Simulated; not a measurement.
# BeTeO3: from a guess to a relaxed structure, part 3 of 3

Aim: relax a trial structure of BeTeO3 and see where it ends.

DFT PBE, scalar-relativistic, plane waves, PAW. Earlier steps stand in the parts before.

### Step 5. Changing settings: occupations.method cold, occupations.width 0.3

input.yaml

```yaml
crystal:
  lattice:
    - [2.0448730474, 1.1806080044, 4.517980506]
    - [-2.0448730474, 1.1806080044, 4.517980506]
    - [0.0, -2.3612160088, 4.517980506]
  atoms:
    - { symbol: Be, position: [0.0, 0.0, 0.0] }
    - { symbol: Te, position: [0.5, 0.5, 0.5] }
    - { symbol: O, position: [0.5, 0.5, 0.0] }
    - { symbol: O, position: [0.0, 0.5, 0.5] }
    - { symbol: O, position: [0.5, 0.0, 0.5] }
basis:
  ecutwfc: 420
kpoints:
  mp_grid: { grid: [12, 12, 12] }
hamiltonian:
  xc: pbe
scf:
  occupations: { method: cold, width: 0.3 }
output:
  forces: true
  eigenvalues: true
  stress: true
```

Launch:

```bash
> dft run input.yaml --threads 1 --pin off --max-ram 2560MiB --backend cpu --events-out ev --progress --plain --runs-dir out
```

What it wrote, cut to the lines that bear on the results:

```text
Warning: RAYON_NUM_THREADS=1 ignored (pool sized by the plan → 1); use --threads N
[...]
Pseudopotentials: kind: paw
Pseudopotential: Be, paw, valence charge 2, recommended cutoff 420 eV (normal), Be.paw
Pseudopotential: Te, paw, valence charge 16, recommended cutoff 420 eV (normal), Te.paw
Pseudopotential: O, paw, valence charge 6, recommended cutoff 420 eV (normal), O.paw
Functional definition: PBE
[...]
Crystal: 5 atoms, lattice volume = 65.444 Å³
[...]
  atom   2  Te     0.00000000    -0.00000000    -0.00000000
  atom   3  O      0.00000000    -0.00000000    -0.00000000
  atom   4  O      0.00000000    -0.00000000    -0.00000000
  atom   5  O      0.00000000     0.00000000     0.00000000
[...]
--- Stress (GPa, compression-positive) ---
        0.017964       0.000000       0.000000
        0.000000       0.017964      -0.000000
       -0.000000      -0.000000      -0.087852
  P = ⅓ Tr σ = -0.0173 GPa (-0.173 kbar)
--- Band table (eV; the first three rows and the last of 189) ---
[... band rows left out ...]
[...]
```

Wall time 15 s (1 thread of Arm Neoverse V1, shared host); peak memory 0.49 GiB.

| run | ending | energy change | pressure (GPa) | gap (eV) | force (eV/Å) | cycles | time |
| --- | --- | --- | --- | --- | --- | --- | --- |
| step 4 | converged | 0 | 0.0 | 0.00 | 0.00 | - | 2.1 min |
| variant | converged | +0.4 meV/atom (σ→0) | 0.0 | 0.00 | 0.00 | 7 | 15 s |

Changing the smearing leaves the energy as it was (+0.4 meV/atom).

### Step 6. Outcome

The summary covers parts 1 to 3. Changes of volume or cell count from the first structure of part 1.

| quantity | value |
| --- | --- |
| symmetry at the end (tolerance 0.05 Å) | space group R-3m (No. 166) |
| conventional cell | a = 4.090 Å, b = 4.090 Å, c = 13.554 Å, α = 90.00°, β = 90.00°, γ = 120.00° |
| volume | 13.09 Å³/atom |
| energy over the elements (uncorrected; H, N, O, F and Cl as molecules) | +0.45 eV/atom |
| gap on the mesh | none (metal) |

**Reading.** The space group R-3m (No. 166) is kept, and the volume per atom shrinks by 6.6 % from the first guess. The formation energy is positive, so the separate elements lie lower. No finished test with a distortion of lower symmetry is shown, so the end may be a saddle point. Spin-orbit coupling is left out for Te.
